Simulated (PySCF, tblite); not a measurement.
**C5H9B: geometry, infrared bands and NMR shifts**

Wanted: the infrared bands and NMR shifts of C5H9B (`BC[C@]12C[C@H]1C2`), by calculation.

Computed with tblite 0.8.0 and PySCF 2.14.0, with density-fitted response routines of our own, on a single molecule in the gas phase. Atoms count from 0, in the outputs and in this text.

## Step 1: The molecule as given

15 atoms, charge 0, multiplicity 1; geometry from: force field or distance geometry start.

Bonds of the start (Å): B0–C1 1.60, C1–C2 1.54, C2–C3 1.52, C3–C4 1.50, C4–C5 1.51, C4–C2 1.55, C5–C2 1.53, B0–H6 1.19, B0–H7 1.18, C1–H8 1.10, C1–H9 1.11, C3–H10 1.11, C3–H11 1.12, C4–H12 1.11, C5–H13 1.10, C5–H14 1.12.

## Step 2: Geometry optimisation with GFN2-xTB

What the job is given:

```
{"job": {"kind": "relax", "xc": "GFN2-xTB", "basis": "xTB"}, "charge": 0, "multiplicity": 1}
B      2.101400     0.237900     0.819400
C      1.027500    -0.111100    -0.318700
C     -0.361000    -0.239100     0.333400
C     -1.243100    -1.308500    -0.294300
C     -1.506700     0.123800    -0.648800
C     -1.114200     1.085000     0.442900
H      1.996700     1.253600     1.422500
H      2.993500    -0.491400     1.053900
H      1.094300     0.668600    -1.090800
H      1.340100    -1.081400    -0.758800
H     -0.812200    -1.918800    -1.115800
H     -2.009000    -1.735000     0.406100
H     -1.096800     0.401600    -1.640900
H     -1.836900     1.121100     1.276100
H     -0.578200     2.001800     0.091800
```

Run with:

```bash
$ OMP_NUM_THREADS=1 python probes_run.py task.json out
```

The driver reads the jobs from task.json and runs them one after another.

Output:

```text
step      E/eV     max force
  0    -445.72292    2.972
  1    -446.13999    1.597
  2    -446.42689    1.443
  3    -446.56136    1.076
  4    -446.61833    0.708
  5    -446.66572    0.648
  6    -446.74410    0.788
  7    -446.80610    1.016
  8    -446.87107    0.962
  9    -446.93981    0.657
 10    -447.00242    0.683
 11    -447.04934    0.604
 12    -447.08281    0.357
 13    -447.10019    0.262
 14    -447.10958    0.247
 15    -447.11725    0.190
 16    -447.12510    0.225
 17    -447.13174    0.191
 18    -447.13676    0.149
 19    -447.14019    0.138
 20    -447.14314    0.137
 21    -447.14636    0.124
 22    -447.14893    0.113
 23    -447.15099    0.117
 24    -447.15310    0.108
 25    -447.15523    0.102
 26    -447.15722    0.103
 27    -447.15933    0.118
 28    -447.16193    0.119
 29    -447.16512    0.168
 30    -447.16799    0.182
 31    -447.16968    0.123
 32    -447.17076    0.092
 33    -447.17161    0.078
 34    -447.17234    0.078
 35    -447.17317    0.090
 36    -447.17417    0.101
 37    -447.17546    0.108
 38    -447.17699    0.111
 39    -447.17859    0.115
 40    -447.18008    0.113
 41    -447.18142    0.103
 42    -447.18276    0.096
 43    -447.18440    0.102
 44    -447.18632    0.165
 45    -447.18844    0.135
 46    -447.18997    0.126
 47    -447.19134    0.076
 48    -447.19214    0.074
 49    -447.19335    0.080
 50    -447.19434    0.085
 51    -447.19575    0.119
 52    -447.19730    0.129
 53    -447.19880    0.109
 54    -447.20038    0.093
 55    -447.20141    0.071
 56    -447.20191    0.061
 57    -447.20258    0.069
 58    -447.20332    0.081
 59    -447.20408    0.073
 60    -447.20477    0.056
 61    -447.20550    0.055
 62    -447.20638    0.079
 63    -447.20709    0.090
 64    -447.20726    0.142
 65    -447.20814    0.060
 66    -447.20854    0.050
 67    -447.20909    0.050
 68    -447.20960    0.065
 69    -447.21009    0.054
 70    -447.21043    0.038
 71    -447.21072    0.041
 72    -447.21106    0.049
 73    -447.21150    0.052
 74    -447.21192    0.043
 75    -447.21221    0.039
 76    -447.21240    0.035
 77    -447.21255    0.041
 78    -447.21270    0.036
 79    -447.21283    0.030
 80    -447.21293    0.025
 81    -447.21302    0.026
 82    -447.21310    0.024
 83    -447.21318    0.025
 84    -447.21328    0.022
 85    -447.21341    0.026
 86    -447.21357    0.032
 87    -447.21376    0.038
 88    -447.21397    0.045
 89    -447.21422    0.052
 90    -447.21460    0.075
 91    -447.21480    0.129
 92    -447.21560    0.063
 93    -447.21640    0.058
 94    -447.21660    0.229
 95    -447.21770    0.063
 96    -447.21818    0.036
 97    -447.21768    0.224
 98    -447.21868    0.025
 99    -447.21884    0.025
100    -447.21907    0.075
101    -447.21922    0.040
102    -447.21944    0.021
103    -447.21973    0.047
104    -447.21994    0.052
105    -447.22009    0.043
106    -447.22024    0.042
107    -447.22042    0.035
108    -447.22054    0.023
109    -447.22060    0.024
110    -447.22066    0.028
111    -447.22073    0.023
112    -447.22078    0.018
113    -447.22081    0.016
114    -447.22083    0.023
115    -447.22085    0.014
116    -447.22088    0.022
117    -447.22092    0.035
118    -447.22099    0.043
119    -447.22108    0.047
120    -447.22125    0.048
121    -447.22146    0.036
122    -447.22166    0.035
123    -447.22185    0.034
124    -447.22204    0.034
125    -447.22232    0.033
126    -447.22249    0.061
127    -447.22277    0.022
128    -447.22287    0.020
129    -447.22292    0.018
130    -447.22297    0.016
131    -447.22301    0.013
132    -447.22304    0.011
133    -447.22306    0.012
134    -447.22307    0.009
```

Relaxation path: (not every step is listed)

```tsv
step	energy from step 0 (eV)	largest force (eV/Å)
0	0.0000	2.9721
1	-0.4171	1.5970
2	-0.7040	1.4427
3	-0.8384	1.0760
4	-0.8954	0.7085
5	-0.9428	0.6475
6	-1.0212	0.7877
7	-1.0832	1.0164
8	-1.1481	0.9617
20	-1.4202	0.1373
32	-1.4478	0.0923
44	-1.4634	0.1655
56	-1.4790	0.0611
68	-1.4867	0.0651
80	-1.4900	0.0251
92	-1.4927	0.0632
104	-1.4970	0.0516
116	-1.4980	0.0224
128	-1.5000	0.0202
129	-1.5000	0.0178
130	-1.5000	0.0157
131	-1.5001	0.0128
132	-1.5001	0.0107
133	-1.5001	0.0122
134	-1.5002	0.0087
```

Distances of close pairs at the start and the end, largest changes first:

```tsv
bond	before (Å)	after (Å)	change (Å)
C2–C4	1.552	1.484	-0.068
C1–C2	1.539	1.491	-0.048
C4–H12	1.109	1.068	-0.040
C3–H11	1.122	1.085	-0.037
C5–H14	1.119	1.084	-0.035
B0–C1	1.603	1.573	-0.030
C2–C5	1.527	1.497	-0.030
C3–H10	1.110	1.084	-0.026
```

The next job starts from the end point, and lists it.

## Step 3: Vibrational analysis with GFN2-xTB

What the job is given:

```
{"job": {"kind": "ir", "xc": "GFN2-xTB", "basis": "xTB"}, "charge": 0, "multiplicity": 1}
B      2.157740    -0.092750     0.949068
C      1.239656     0.035018    -0.321555
C     -0.232691     0.011524    -0.088278
C     -1.221744    -1.111185    -0.036444
C     -1.465109     0.081811    -0.911342
C     -1.225699     1.104098     0.158927
H      1.701380    -0.212196     2.017298
H      3.317915    -0.069070     0.805226
H      1.496285     0.958867    -0.854843
H      1.497693    -0.769351    -1.022115
H     -0.945676    -2.042613    -0.517242
H     -1.835389    -1.248218     0.848180
H     -1.695638     0.173763    -1.950487
H     -1.839507     1.082018     1.053591
H     -0.953629     2.106272    -0.151894
```

Output:

```text
mode    cm-1     km/mol
  1      49.2      0.08
  2     112.0      4.47
  3     179.6      0.45
  4     280.6      1.60
  5     391.7      0.09
  6     455.1      0.41
  7     572.5      0.80
  8     662.9      0.92
  9     796.3     15.91
 10     855.0     19.59
 11     856.5    175.31
 12     881.4     26.47
 13     919.9      0.17
 14     939.0      2.68
 15     949.0     26.37
 16     986.6      1.82
 17     997.0     16.25
 18    1068.7      0.07
 19    1074.5      1.44
 20    1077.4      0.95
 21    1095.6      1.30
 22    1165.0      1.24
 23    1190.2     66.18
 24    1196.1      3.51
 25    1270.3     24.46
 26    1305.4      6.52
 27    1414.6     24.96
 28    1456.8      7.10
 29    1474.2      1.00
 30    1573.4     10.17
 31    2645.4    103.55
 32    2685.4    122.67
 33    2903.2     29.98
 34    2925.9     39.82
 35    3002.9      7.98
 36    3006.6     96.79
 37    3046.0    102.09
 38    3048.4      8.03
 39    3176.3     35.25
```

Which atoms move in the most intense modes:

```tsv
cm⁻¹	km/mol	atoms
856	175.3	H6 25 %, B0 22 %, H7 22 %, C1 11 %
1190	66.2	H7 39 %, H6 33 %, B0 18 %
2645	103.5	H7 67 %, H6 29 %
2685	122.7	H6 63 %, H7 26 %, B0 11 %
2926	39.8	H8 55 %, H9 41 %
3007	96.8	H13 60 %, H11 32 %
3046	102.1	H14 51 %, H10 41 %
3176	35.2	H12 92 %
```

## Step 4: Nuclear shieldings: PBE0/pcSseg-1

Settings changed since step 3:

```diff
@@ -1,2 +1,2 @@
-{"job": {"kind": "ir", "xc": "GFN2-xTB", "basis": "xTB"}, "charge": 0, "multiplicity": 1}
+{"job": {"kind": "nmr", "xc": "PBE0", "basis": "pcSseg-1"}, "charge": 0, "multiplicity": 1}
 B      2.157740    -0.092750     0.949068
```

Method: GIAO PBE0/pcSseg-1 NMR shielding, non-relativistic, gas phase.

Output:

```text
coarse grid: 12096 points
cycle   1  E = -220.3156695014  dE =  8.690e-01  |g| = 3.456e-01  |ddm| = 3.396e+00
cycle   2  E = -220.3150616691  dE =  6.078e-04  |g| = 3.706e-01  |ddm| = 7.706e-01
cycle   3  E = -220.3510977002  dE = -3.604e-02  |g| = 3.605e-02  |ddm| = 4.212e-01
cycle   4  E = -220.3512732170  dE = -1.755e-04  |g| = 2.437e-02  |ddm| = 5.661e-02
cycle   5  E = -220.3514070004  dE = -1.338e-04  |g| = 4.436e-03  |ddm| = 2.377e-02
cycle   6  E = -220.3514113380  dE = -4.338e-06  |g| = 1.574e-03  |ddm| = 5.992e-03
final grid: 115600 points
cycle   7  E = -220.3853793039  dE = -3.899e-05  |g| = 7.996e-03  |ddm| = 3.449e-02
cycle   8  E = -220.3853738526  dE =  5.451e-06  |g| = 9.391e-03  |ddm| = 1.812e-02
cycle   9  E = -220.3853963373  dE = -2.248e-05  |g| = 5.858e-04  |ddm| = 9.692e-03
cycle  10  E = -220.3853964183  dE = -8.100e-08  |g| = 1.725e-04  |ddm| = 7.060e-04
cycle  11  E = -220.3853964249  dE = -6.545e-09  |g| = 4.176e-05  |ddm| = 1.601e-04
cycle  12  E = -220.3853964253  dE = -4.485e-10  |g| = 1.013e-05  |ddm| = 5.745e-05
converged SCF energy = -220.3853964253

GIAO shielding tensors (ppm)
atom      isotropic    diamagn.    paramagn.     s11        s22        s33       span
  0 B        7.135     190.586    -183.452    -71.252    -34.808    127.464    198.716
  1 C      153.011     246.971     -93.960    125.120    160.030    173.882     48.761
  2 C      172.051     250.361     -78.310    144.028    178.312    193.813     49.785
  3 C      153.910     251.779     -97.869    137.648    144.417    179.664     42.016
  4 C      181.553     258.064     -76.511    154.246    194.458    195.954     41.708
  5 C      153.789     251.771     -97.982    137.423    144.429    179.516     42.093
  6 H       23.274      29.269      -5.996     13.972     26.966     28.883     14.910
  7 H       23.477      29.013      -5.536     16.062     26.675     27.695     11.633
  8 H       29.549      29.699      -0.150     23.384     28.616     36.647     13.263
  9 H       29.598      29.686      -0.088     23.408     28.662     36.725     13.317
 10 H       30.675      31.808      -1.133     25.256     26.871     39.897     14.640
 11 H       31.330      30.729       0.601     25.831     28.276     39.884     14.053
 12 H       30.200      33.673      -3.473     24.542     27.387     38.669     14.127
 13 H       31.337      30.729       0.608     25.827     28.299     39.887     14.059
 14 H       30.680      31.795      -1.115     25.253     26.879     39.909     14.656
```

Wall time 36 s (1 thread of Arm Neoverse N1, shared host); peak memory 0.7 GiB.

Shifts follow as δ = σ(reference) − σ, with reference shieldings (ppm) from runs at the same level and on the same kind of geometry: 1H TMS 31.72, 13C TMS 186.9, 11B BF3·OEt2 100.1. The references are single molecules in the gas phase. Atoms listed in one row are averaged.

```tsv
atoms	environment	σ (ppm)	δ (ppm)	δ scaled to CDCl3
C1	sp3 CH2 bonded to B	153.0	33.9	31.2
C3, C5	three-membered-ring carbon	153.8	33.1	30.4
C2	three-membered-ring carbon	172.1	14.9	12.6
C4	three-membered-ring carbon	181.6	5.4	3.3
H6, H7	hydrogen on a boron bonded to C	23.38	8.34	–
H8, H9	hydrogen on an sp3 CH2 bonded to B	29.57	2.14	2.13
H12	hydrogen on a three-membered-ring carbon	30.20	1.52	1.54
H10, H14	hydrogen on a three-membered-ring carbon	30.68	1.04	1.09
H11, H13	hydrogen on a three-membered-ring carbon	31.33	0.38	0.47
B0	boron bonded to C, 2 H	7.1	92.9	–
```

The scaled column applies a straight-line fit of computed shieldings to shifts measured in CDCl3 (root-mean-square error 0.16 ppm for H, 1.9 ppm for C).

Charges from the same density, by scheme (e):

```tsv
atoms	Mulliken	IAO	Hirshfeld	ESP fit
B0	0.23	0.09	0.17	0.54
C1	-0.32	-0.41	-0.13	-0.46
C2	-0.33	0.02	0.00	0.32
C3, C5	-0.09	-0.28	-0.09	-0.46
C4	-0.18	-0.17	-0.06	-0.07
```

Mayer bond orders: B0–C1 0.99, C1–C2 1.01, C2–C3 1.00, C3–C4 0.96, C4–C5 0.96, C4–C2 0.82, C5–C2 1.00.

Ring of atoms C2, C3, C4: NICS(0) -46.9, NICS(1) -10.9, NICS(1)zz -21.0 ppm (means of both faces; NICS(1) differs between them: -14.3 and -7.5).

In rings of three or four atoms NICS is ruled by the nearby σ bonds, so it says little on aromaticity.

Ring of atoms C2, C4, C5: NICS(0) -46.9, NICS(1) -10.9, NICS(1)zz -21.0 ppm (means of both faces; NICS(1) differs between them: -14.3 and -7.5).

In rings of three or four atoms NICS is ruled by the nearby σ bonds, so it says little on aromaticity.

The fields below are evaluated on a grid from the run's orbitals.

Frontier orbitals at PBE0/pcSseg-1, with the share of their density that lies nearest to each atom:

```tsv
orbital	energy (eV)	lies on
HOMO	-6.71	C2, C4 about 28 % each; H11, H13 about 8 % each
LUMO	-1.37	B0 53 %; H6, H7 about 16 % each
```

ELF in a plane through or near 5 of the atoms.

Ten even steps from '0' (0.00) to '9' (1.00):
```
0000000000000000000000000000
0000000000000000000000000000
0000000000000000000000000000
0000000000000027751000000000
0000000000000189994000000000
0000000000000189996100000000
0000000000000069985200000000
0000588212210156146420000000
0004999726743578588630000000
0007999917967625578740000000
0007999917967615577740000000
0004999726743578488630000000
0000587202210256236410000000
0000000000000169984100000000
0000000000000199995000000000
0000000000000189993000000000
0000000000000026740000000000
0000000000000000000000000000
0000000000000000000000000000
0000000000000000000000000000
```
The map spans 12.0 Å across and 9.4 Å up, centred on the molecule. Atoms in the plane (x, y in Å): C2 (0.2, 0.0), C3 (1.2, -1.1), H7 (-3.4, 0.0), H10 (1.0, -2.1), H14 (1.0, 2.1).

log10 of the density (e/Å³) in the same plane.

Ten even steps from '0' (-4.0) to '9' (0.8):
```
0000000000000000000000000000
0000000000000000000000000000
0000000000000122222100000000
0000000000001234443210000000
0000000000112356664320000000
0000112222333568876431000000
0001233334444568887542100000
0012445556666678987653200000
0123567777777788888653200000
0124578888888898888764210000
0124578888888898888754210000
0123567767777788888653200000
0012345555655678987653200000
0001223334444578887542100000
0000111222233567876431000000
0000000000112356654320000000
0000000000001234443210000000
0000000000000122222100000000
0000000000000000000000000000
0000000000000000000000000000
```
The map spans 12.0 Å across and 9.4 Å up, centred on the molecule. Atoms in the plane (x, y in Å): C2 (0.2, 0.0), C3 (1.2, -1.1), H7 (-3.4, 0.0), H10 (1.0, -2.1), H14 (1.0, 2.1).

On the surface of density 0.002 e/bohr³ the electrostatic potential runs from -0.67 V near C4 to 1.50 V near B0.

## Step 5: Outcome

| quantity | value |
| --- | --- |
| strongest single infrared mode (GFN2-xTB) | 856 cm⁻¹, 175 km/mol |
| zero-point energy (GFN2-xTB) | 76.7 kcal/mol |
| 13C shifts against TMS (PBE0/pcSseg-1, means over atoms taken as alike) | 33.9, 33.1, 14.9, 5.4 ppm |
| 1H shifts against TMS (PBE0/pcSseg-1, means over atoms taken as alike) | 8.34, 2.14, 1.52, 1.04, 0.38 ppm |
| 11B shifts against BF3·OEt2 (PBE0/pcSseg-1) | 92.9 ppm |
| surface potential, least and greatest | -0.67 V and 1.50 V |

In words: The optimisation took 134 steps and gained 1.500 eV; among the close pairs (by a distance rule), C2–C4 changed most, from 1.552 to 1.484 Å. All 39 modes are real, so the xTB geometry is a minimum. GFN2-xTB is a fitted tight-binding method: band positions and strengths are rough. Its intensities can rank the bands wrongly. At PBE0/pcSseg-1: The largest span, 199 ppm, is at B0, where the paramagnetic term is -183 ppm. At PBE0/pcSseg-1, counted by nearest atom on the grid, the HOMO lies on C2, C4 about 28 % each; H11, H13 about 8 % each, the LUMO on B0 53 %; H6, H7 about 16 % each.
